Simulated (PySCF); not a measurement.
# C₂H₉FGeSi: core binding energies at several levels of theory, part 2 of 3

PySCF 2.14.0. Atoms count from 0.

### Step 6. Core-electron binding energies: PBE, X2C

What the job is given:

```
{"job": {"kind": "xps", "xc": "PBE"}, "charge": 0, "multiplicity": 1}
C     -1.763314     0.953029     0.231455
Si    -1.250599    -0.843166    -0.013375
Ge     1.015870    -0.908127    -0.747771
C      1.941873     0.489895     0.310421
F      1.437760     0.485793     1.597156
H     -1.066689     1.436500     0.932900
H     -2.780393     1.021289     0.646274
H     -1.741918     1.503212    -0.721540
H     -1.340132    -1.593614     1.277349
H     -2.137303    -1.530651    -1.004690
H      1.688479    -2.271350    -0.489620
H      1.190997    -0.561961    -2.242569
H      1.767675     1.483073    -0.137246
H      3.030233     0.321757     0.353688
```

Level: delta-SCF UKS PBE, pcX-2 on the ionised atom, pcseg-1 elsewhere, spin-free X2C.

The program printed:

```text
ground state, core basis on atom 0 (C), 163 functions
  cycle   1  E = -2564.83961744  |g| = 5.56e-01
  cycle   2  E = -2564.70693458  |g| = 9.41e-01
  cycle   3  E = -2564.90853571  |g| = 9.35e-02
  cycle   4  E = -2564.91005287  |g| = 4.91e-02
  cycle   5  E = -2564.91051284  |g| = 9.18e-03
  cycle   6  E = -2564.91054054  |g| = 2.63e-03
  cycle   7  E = -2564.91054313  |g| = 7.99e-04
  cycle   8  E = -2564.91054242  |g| = 2.25e-04
  E(ground) = -2564.91362640 Eh
hole in C 1s of atom 0
  cycle   1  E = -2553.70884020  |g| = 1.52e+00
  cycle   2  E = -2552.81919205  |g| = 1.96e+00
  cycle   3  E = -2554.22599902  |g| = 3.22e-01
  cycle   4  E = -2554.26887827  |g| = 9.60e-02
  cycle   5  E = -2554.27420193  |g| = 3.48e-02
  cycle   6  E = -2554.27484469  |g| = 1.21e-02
  cycle   7  E = -2554.27489863  |g| = 3.33e-03
  cycle   8  E = -2554.27490676  |g| = 8.22e-04
  cycle   9  E = -2554.27490629  |g| = 3.54e-04
  E(ion) = -2554.27794784 Eh   <S^2> = 0.7606   hole on atom = 1.000   binding energy = 289.412 eV
ground state, core basis on atom 1 (Si), 174 functions
  cycle   1  E = -2564.97613970  |g| = 2.66e-01
  cycle   2  E = -2564.97616906  |g| = 3.87e-02
  cycle   3  E = -2564.97611553  |g| = 3.28e-02
  cycle   4  E = -2564.97629591  |g| = 9.16e-03
  cycle   5  E = -2564.97631324  |g| = 2.08e-03
  cycle   6  E = -2564.97631530  |g| = 1.93e-04
  E(ground) = -2564.97969421 Eh
hole in Si 1s of atom 1
  cycle   1  E = -2496.15592794  |g| = 4.42e+00
  cycle   2  E = -2495.79304968  |g| = 2.45e+00
  cycle   3  E = -2496.53512015  |g| = 9.96e-01
  cycle   4  E = -2497.14627063  |g| = 4.14e-01
  cycle   5  E = -2497.24219884  |g| = 1.83e-01
  cycle   6  E = -2497.25645550  |g| = 5.32e-02
  cycle   7  E = -2497.25740234  |g| = 1.97e-02
  cycle   8  E = -2497.25755110  |g| = 3.96e-03
  cycle   9  E = -2497.25755894  |g| = 8.43e-04
  cycle  10  E = -2497.25755955  |g| = 2.60e-04
  E(ion) = -2497.26098499 Eh   <S^2> = 0.7515   hole on atom = 1.000   binding energy = 1842.720 eV
hole in Si 2p of atom 1
  cycle   1  E = -2560.74181872  |g| = 1.23e+00
  cycle   2  E = -2560.32713626  |g| = 1.35e+00
  cycle   3  E = -2561.01491589  |g| = 3.11e-01
  cycle   4  E = -2561.07600939  |g| = 1.36e-01
  cycle   5  E = -2561.08350538  |g| = 7.81e-02
  cycle   6  E = -2561.08651257  |g| = 1.04e-02
  cycle   7  E = -2561.08655035  |g| = 3.68e-03
  cycle   8  E = -2561.08655482  |g| = 8.92e-04
  cycle   9  E = -2561.08655553  |g| = 1.83e-04
  E(ion) = -2561.09002050 Eh   <S^2> = 0.7522   hole on atom = 1.002   binding energy = 105.843 eV
  2p3/2 = 105.612 eV   2p1/2 = 106.235 eV
ground state, core basis on atom 3 (C), 163 functions
  cycle   1  E = -2564.91416793  |g| = 7.70e-02
  cycle   2  E = -2564.91373481  |g| = 5.74e-02
  cycle   3  E = -2564.91399246  |g| = 4.65e-02
  cycle   4  E = -2564.91438463  |g| = 6.33e-03
  cycle   5  E = -2564.91439695  |g| = 7.88e-04
  cycle   6  E = -2564.91439775  |g| = 2.80e-04
  E(ground) = -2564.91776277 Eh
hole in C 1s of atom 3
  cycle   1  E = -2553.63490651  |g| = 1.52e+00
  cycle   2  E = -2550.00011453  |g| = 2.75e+00
  cycle   3  E = -2553.82709848  |g| = 8.84e-01
  cycle   4  E = -2554.10730552  |g| = 5.22e-01
  cycle   5  E = -2554.19155125  |g| = 1.70e-01
  cycle   6  E = -2554.20248538  |g| = 3.63e-02
  cycle   7  E = -2554.20337847  |g| = 6.94e-03
  cycle   8  E = -2554.20340780  |g| = 2.41e-03
  cycle   9  E = -2554.20341052  |g| = 1.01e-03
  cycle  10  E = -2554.20341159  |g| = 2.83e-04
  E(ion) = -2554.20678064 Eh   <S^2> = 0.7629   hole on atom = 1.000   binding energy = 291.461 eV
ground state, core basis on atom 4 (F), 163 functions
  cycle   1  E = -2564.96162295  |g| = 1.38e-01
  cycle   2  E = -2564.96086231  |g| = 8.15e-02
  cycle   3  E = -2564.96057577  |g| = 9.32e-02
  cycle   4  E = -2564.96187848  |g| = 2.07e-03
  cycle   5  E = -2564.96187409  |g| = 6.40e-04
  cycle   6  E = -2564.96188022  |g| = 1.46e-04
  E(ground) = -2564.96482159 Eh
hole in F 1s of atom 4
  cycle   1  E = -2538.65091526  |g| = 2.61e+00
  cycle   2  E = -2537.10578948  |g| = 2.73e+00
  cycle   3  E = -2538.90250385  |g| = 1.01e+00
  cycle   4  E = -2539.45080111  |g| = 4.81e-01
  cycle   5  E = -2539.55821156  |g| = 9.39e-02
  cycle   6  E = -2539.56123553  |g| = 3.42e-02
  cycle   7  E = -2539.56192644  |g| = 8.08e-03
  cycle   8  E = -2539.56195894  |g| = 3.29e-03
  cycle   9  E = -2539.56196111  |g| = 4.44e-04
  E(ion) = -2539.56514750 Eh   <S^2> = 0.7545   hole on atom = 1.000   binding energy = 691.160 eV
```

Run time: 28 s. Hardware: 1 thread of AMD EPYC 7R43, shared host; peak memory 0.59 GiB.

The holes in one table. −ε is the ground-state orbital energy:

```
       hole  stands for                   environment  ΔSCF (eV; 2p as the shell's mean)  −ε (eV)   ⟨S²⟩
  C1s on C0          C0    methyl carbon bonded to Si                             289.41    268.9  0.761
Si1s on Si1         Si1  silicon bonded to C, Ge, 2 H                            1842.72   1783.4  0.752
Si2p on Si1         Si1  silicon bonded to C, Ge, 2 H                             105.82     94.0  0.752
  C1s on C3          C3    sp3 CH2 bonded to F and Ge                             291.46    271.1  0.763
  F1s on F4          F4     fluorine on an sp3 carbon                             691.16    660.3  0.754
```

With the spin-orbit splitting: Si1 2p3/2 105.61, 2p1/2 106.24 eV. The table gives each 2p level as the mean over the whole 2p shell (two parts 2p3/2, one part 2p1/2), which differs a little from the single hole in the log.

### Step 7. X-ray photoelectron lines: HF, X2C

The job, as its differences from that of step 6:

```diff
@@ -1,2 +1,2 @@
-{"job": {"kind": "xps", "xc": "PBE"}, "charge": 0, "multiplicity": 1}
+{"job": {"kind": "xps", "xc": "HF"}, "charge": 0, "multiplicity": 1}
 C     -1.763314     0.953029     0.231455
```

With the program's defaults for keys left out, this is: delta-SCF UKS HF, pcX-2 on the ionised atom, pcseg-1 elsewhere, spin-free X2C.

The program printed:

```text
ground state, core basis on atom 0 (C), 163 functions
  cycle   1  E = -2562.18498972  |g| = 5.17e-01
  cycle   2  E = -2562.25124974  |g| = 2.80e-01
  cycle   3  E = -2562.26622333  |g| = 5.86e-02
  cycle   4  E = -2562.26752014  |g| = 1.23e-02
  cycle   5  E = -2562.26757413  |g| = 3.14e-03
  cycle   6  E = -2562.26757915  |g| = 8.27e-04
  cycle   7  E = -2562.26757959  |g| = 2.07e-04
  E(ground) = -2562.26757959 Eh
hole in C 1s of atom 0
  cycle   1  E = -2551.04720536  |g| = 1.49e+00
  cycle   2  E = -2551.41238187  |g| = 7.61e-01
  cycle   3  E = -2551.60404146  |g| = 9.71e-02
  cycle   4  E = -2551.60810766  |g| = 1.98e-02
  cycle   5  E = -2551.60871567  |g| = 1.16e-02
  cycle   6  E = -2551.60904328  |g| = 4.10e-03
  cycle   7  E = -2551.60908022  |g| = 1.55e-03
  cycle   8  E = -2551.60908410  |g| = 5.02e-04
  cycle   9  E = -2551.60908437  |g| = 1.88e-04
  E(ion) = -2551.60908437 Eh   <S^2> = 0.7845   hole on atom = 1.000   binding energy = 290.032 eV
ground state, core basis on atom 1 (Si), 174 functions
  cycle   1  E = -2562.33455087  |g| = 7.18e-02
  cycle   2  E = -2562.33471332  |g| = 6.67e-03
  cycle   3  E = -2562.33472184  |g| = 1.96e-03
  cycle   4  E = -2562.33472306  |g| = 6.02e-04
  cycle   5  E = -2562.33472323  |g| = 1.39e-04
  E(ground) = -2562.33472323 Eh
hole in Si 1s of atom 1
  cycle   1  E = -2493.39673247  |g| = 4.32e+00
  cycle   2  E = -2494.34646235  |g| = 1.03e+00
  cycle   3  E = -2494.46058144  |g| = 9.26e-02
  cycle   4  E = -2494.46349812  |g| = 1.94e-02
  cycle   5  E = -2494.46371448  |g| = 5.66e-03
  cycle   6  E = -2494.46375467  |g| = 3.07e-03
  cycle   7  E = -2494.46376860  |g| = 1.70e-03
  cycle   8  E = -2494.46377719  |g| = 8.08e-04
  cycle   9  E = -2494.46377920  |g| = 3.39e-04
  E(ion) = -2494.46377920 Eh   <S^2> = 0.7552   hole on atom = 1.000   binding energy = 1846.862 eV
hole in Si 2p of atom 1
  cycle   1  E = -2558.10779721  |g| = 1.21e+00
  cycle   2  E = -2558.40253810  |g| = 4.19e-01
  cycle   3  E = -2558.44072544  |g| = 3.10e-02
  cycle   4  E = -2558.44146466  |g| = 1.25e-02
  cycle   5  E = -2558.44163830  |g| = 6.19e-03
  cycle   6  E = -2558.44171219  |g| = 3.51e-03
  cycle   7  E = -2558.44174010  |g| = 1.69e-03
  cycle   8  E = -2558.44174916  |g| = 6.33e-04
  cycle   9  E = -2558.44175008  |g| = 2.58e-04
  E(ion) = -2558.44175008 Eh   <S^2> = 0.7643   hole on atom = 1.002   binding energy = 105.933 eV
  2p3/2 = 105.726 eV   2p1/2 = 106.320 eV
ground state, core basis on atom 3 (C), 163 functions
  cycle   1  E = -2562.27392242  |g| = 3.49e-02
  cycle   2  E = -2562.27412956  |g| = 6.82e-03
  cycle   3  E = -2562.27414315  |g| = 3.45e-03
  cycle   4  E = -2562.27414597  |g| = 7.66e-04
  cycle   5  E = -2562.27414629  |g| = 2.58e-04
  E(ground) = -2562.27414629 Eh
hole in C 1s of atom 3
  cycle   1  E = -2550.96307685  |g| = 1.49e+00
  cycle   2  E = -2551.29327872  |g| = 8.45e-01
  cycle   3  E = -2551.51945864  |g| = 1.47e-01
  cycle   4  E = -2551.52735980  |g| = 4.82e-02
  cycle   5  E = -2551.52848732  |g| = 1.87e-02
  cycle   6  E = -2551.52911878  |g| = 1.13e-02
  cycle   7  E = -2551.52950690  |g| = 5.00e-03
  cycle   8  E = -2551.52958585  |g| = 2.20e-03
  cycle   9  E = -2551.52959864  |g| = 1.15e-03
  cycle  10  E = -2551.52960207  |g| = 5.28e-04
  cycle  11  E = -2551.52960273  |g| = 1.80e-04
  E(ion) = -2551.52960273 Eh   <S^2> = 0.8004   hole on atom = 1.000   binding energy = 292.374 eV
ground state, core basis on atom 4 (F), 163 functions
  cycle   1  E = -2562.32215704  |g| = 3.91e-02
  cycle   2  E = -2562.32226052  |g| = 9.29e-03
  cycle   3  E = -2562.32227248  |g| = 4.96e-03
  cycle   4  E = -2562.32227622  |g| = 6.91e-04
  cycle   5  E = -2562.32227651  |g| = 2.01e-04
  E(ground) = -2562.32227651 Eh
hole in F 1s of atom 4
  cycle   1  E = -2536.01709746  |g| = 2.56e+00
  cycle   2  E = -2536.68883691  |g| = 1.17e+00
  cycle   3  E = -2536.91533979  |g| = 8.33e-02
  cycle   4  E = -2536.91724812  |g| = 1.82e-02
  cycle   5  E = -2536.91748784  |g| = 8.25e-03
  cycle   6  E = -2536.91753944  |g| = 2.50e-03
  cycle   7  E = -2536.91754564  |g| = 7.93e-04
  cycle   8  E = -2536.91754654  |g| = 2.76e-04
  E(ion) = -2536.91754654 Eh   <S^2> = 0.7617   hole on atom = 1.000   binding energy = 691.298 eV
```

Wall time 39 s (1 thread of AMD EPYC 7R43, shared host); peak memory 0.66 GiB.

The holes in one table. −ε is the ground-state orbital energy:

```
       hole  stands for                   environment  ΔSCF (eV; 2p as the shell's mean)  −ε (eV)   ⟨S²⟩
  C1s on C0          C0    methyl carbon bonded to Si                             290.03    305.3  0.785
Si1s on Si1         Si1  silicon bonded to C, Ge, 2 H                            1846.86   1875.9  0.755
Si2p on Si1         Si1  silicon bonded to C, Ge, 2 H                             105.92    115.0  0.764
  C1s on C3          C3    sp3 CH2 bonded to F and Ge                             292.37    307.8  0.800
  F1s on F4          F4     fluorine on an sp3 carbon                             691.30    715.8  0.762
```

With the spin-orbit splitting: Si1 2p3/2 105.73, 2p1/2 106.32 eV. The table gives each 2p level as the mean over the whole 2p shell (two parts 2p3/2, one part 2p1/2), which differs a little from the single hole in the log.

### Step 8. Core-electron binding energies: SCAN, X2C

The job, as its differences from that of step 7:

```diff
@@ -1,2 +1,2 @@
-{"job": {"kind": "xps", "xc": "HF"}, "charge": 0, "multiplicity": 1}
+{"job": {"kind": "xps", "basis": "pcX-1"}, "charge": 0, "multiplicity": 1}
 C     -1.763314     0.953029     0.231455
```

Level: delta-SCF UKS SCAN, pcX-1 on the ionised atom, pcseg-1 elsewhere, spin-free X2C.

The program printed:

```text
ground state, core basis on atom 0 (C), 142 functions
  cycle   1  E = -2565.40445791  |g| = 5.26e-01
  cycle   2  E = -2565.32791305  |g| = 8.06e-01
  cycle   3  E = -2565.46275617  |g| = 8.41e-02
  cycle   4  E = -2565.46377893  |g| = 4.26e-02
  cycle   5  E = -2565.46415513  |g| = 7.57e-03
  cycle   6  E = -2565.46417189  |g| = 2.18e-03
  cycle   7  E = -2565.46417614  |g| = 8.27e-04
  cycle   8  E = -2565.46417536  |g| = 2.19e-04
  E(ground) = -2565.62734502 Eh
hole in C 1s of atom 0
  cycle   1  E = -2554.23127740  |g| = 1.50e+00
  cycle   2  E = -2553.67853964  |g| = 1.70e+00
  cycle   3  E = -2554.75900321  |g| = 3.09e-01
  cycle   4  E = -2554.79709320  |g| = 6.19e-02
  cycle   5  E = -2554.79909119  |g| = 2.82e-02
  cycle   6  E = -2554.79959516  |g| = 8.07e-03
  cycle   7  E = -2554.79962556  |g| = 3.70e-03
  cycle   8  E = -2554.79963485  |g| = 1.47e-03
  cycle   9  E = -2554.79963727  |g| = 7.86e-04
  cycle  10  E = -2554.79963694  |g| = 2.77e-04
  E(ion) = -2554.96140956 Eh   <S^2> = 0.7671   hole on atom = 1.000   binding energy = 290.235 eV
ground state, core basis on atom 1 (Si), 154 functions
  cycle   1  E = -2565.56047582  |g| = 1.83e-01
  cycle   2  E = -2565.56021152  |g| = 5.36e-02
  cycle   3  E = -2565.56003986  |g| = 5.47e-02
  cycle   4  E = -2565.56089609  |g| = 5.76e-03
  cycle   5  E = -2565.56090333  |g| = 8.30e-04
  cycle   6  E = -2565.56090388  |g| = 1.66e-04
  E(ground) = -2565.68229256 Eh
hole in Si 1s of atom 1
  cycle   1  E = -2496.63858356  |g| = 4.35e+00
  cycle   2  E = -2496.75965022  |g| = 2.10e+00
  cycle   3  E = -2497.34186128  |g| = 7.30e-01
  cycle   4  E = -2497.66265191  |g| = 2.64e-01
  cycle   5  E = -2497.70550447  |g| = 9.96e-02
  cycle   6  E = -2497.70916247  |g| = 3.89e-02
  cycle   7  E = -2497.70969932  |g| = 9.54e-03
  cycle   8  E = -2497.70972740  |g| = 4.34e-03
  cycle   9  E = -2497.70973779  |g| = 7.32e-04
  cycle  10  E = -2497.70973944  |g| = 1.25e-04
  E(ion) = -2497.83950725 Eh   <S^2> = 0.7523   hole on atom = 1.000   binding energy = 1846.096 eV
hole in Si 2p of atom 1
  cycle   1  E = -2561.29433339  |g| = 1.23e+00
  cycle   2  E = -2561.13247801  |g| = 1.11e+00
  cycle   3  E = -2561.58824362  |g| = 2.37e-01
  cycle   4  E = -2561.62488739  |g| = 9.17e-02
  cycle   5  E = -2561.62867484  |g| = 4.96e-02
  cycle   6  E = -2561.62978145  |g| = 6.99e-03
  cycle   7  E = -2561.62979111  |g| = 4.21e-03
  cycle   8  E = -2561.62979869  |g| = 6.44e-04
  cycle   9  E = -2561.62979750  |g| = 1.54e-04
  E(ion) = -2561.76254629 Eh   <S^2> = 0.7525   hole on atom = 1.002   binding energy = 106.662 eV
  2p3/2 = 106.444 eV   2p1/2 = 107.064 eV
ground state, core basis on atom 3 (C), 142 functions
  cycle   1  E = -2565.46357229  |g| = 4.71e-02
  cycle   2  E = -2565.46308697  |g| = 6.18e-02
  cycle   3  E = -2565.46415925  |g| = 1.07e-02
  cycle   4  E = -2565.46418186  |g| = 4.34e-03
  cycle   5  E = -2565.46418504  |g| = 1.01e-03
  cycle   6  E = -2565.46418696  |g| = 2.40e-04
  E(ground) = -2565.62683173 Eh
hole in C 1s of atom 3
  cycle   1  E = -2554.14786952  |g| = 1.50e+00
  cycle   2  E = -2550.95199126  |g| = 2.52e+00
  cycle   3  E = -2554.36858277  |g| = 8.52e-01
  cycle   4  E = -2554.64368433  |g| = 4.43e-01
  cycle   5  E = -2554.70857356  |g| = 1.52e-01
  cycle   6  E = -2554.71656082  |g| = 2.88e-02
  cycle   7  E = -2554.71711927  |g| = 6.84e-03
  cycle   8  E = -2554.71715744  |g| = 3.32e-03
  cycle   9  E = -2554.71716669  |g| = 1.80e-03
  cycle  10  E = -2554.71716641  |g| = 7.23e-04
  cycle  11  E = -2554.71716850  |g| = 2.45e-04
  E(ion) = -2554.88023271 Eh   <S^2> = 0.7726   hole on atom = 1.000   binding energy = 292.430 eV
ground state, core basis on atom 4 (F), 142 functions
  cycle   1  E = -2565.46119432  |g| = 4.76e-02
  cycle   2  E = -2565.46069878  |g| = 5.67e-02
  cycle   3  E = -2565.46155551  |g| = 1.12e-02
  cycle   4  E = -2565.46158120  |g| = 5.55e-03
  cycle   5  E = -2565.46158429  |g| = 7.08e-04
  cycle   6  E = -2565.46158266  |g| = 1.17e-04
  E(ground) = -2565.62643809 Eh
hole in F 1s of atom 4
  cycle   1  E = -2539.13169545  |g| = 2.57e+00
  cycle   2  E = -2538.18969987  |g| = 2.40e+00
  cycle   3  E = -2539.59314276  |g| = 8.06e-01
  cycle   4  E = -2539.94354843  |g| = 3.65e-01
  cycle   5  E = -2540.00977950  |g| = 7.63e-02
  cycle   6  E = -2540.01198988  |g| = 2.05e-02
  cycle   7  E = -2540.01223157  |g| = 5.67e-03
  cycle   8  E = -2540.01224986  |g| = 2.11e-03
  cycle   9  E = -2540.01225047  |g| = 4.40e-04
  E(ion) = -2540.18218219 Eh   <S^2> = 0.7565   hole on atom = 1.000   binding energy = 692.373 eV
```

It took 43 s on 1 thread of AMD EPYC 7R43, shared host; peak memory 0.46 GiB.

The holes in one table. −ε is the ground-state orbital energy:

```
       hole  stands for                   environment  ΔSCF (eV; 2p as the shell's mean)  −ε (eV)   ⟨S²⟩
  C1s on C0          C0    methyl carbon bonded to Si                             290.23    273.3  0.767
Si1s on Si1         Si1  silicon bonded to C, Ge, 2 H                            1846.10   1793.3  0.752
Si2p on Si1         Si1  silicon bonded to C, Ge, 2 H                             106.65     96.2  0.753
  C1s on C3          C3    sp3 CH2 bonded to F and Ge                             292.43    275.6  0.773
  F1s on F4          F4     fluorine on an sp3 carbon                             692.37    666.0  0.756
```

With the spin-orbit splitting: Si1 2p3/2 106.44, 2p1/2 107.06 eV. The table gives each 2p level as the mean over the whole 2p shell (two parts 2p3/2, one part 2p1/2), which differs a little from the single hole in the log.

(Part 2 of 3 ends here.)
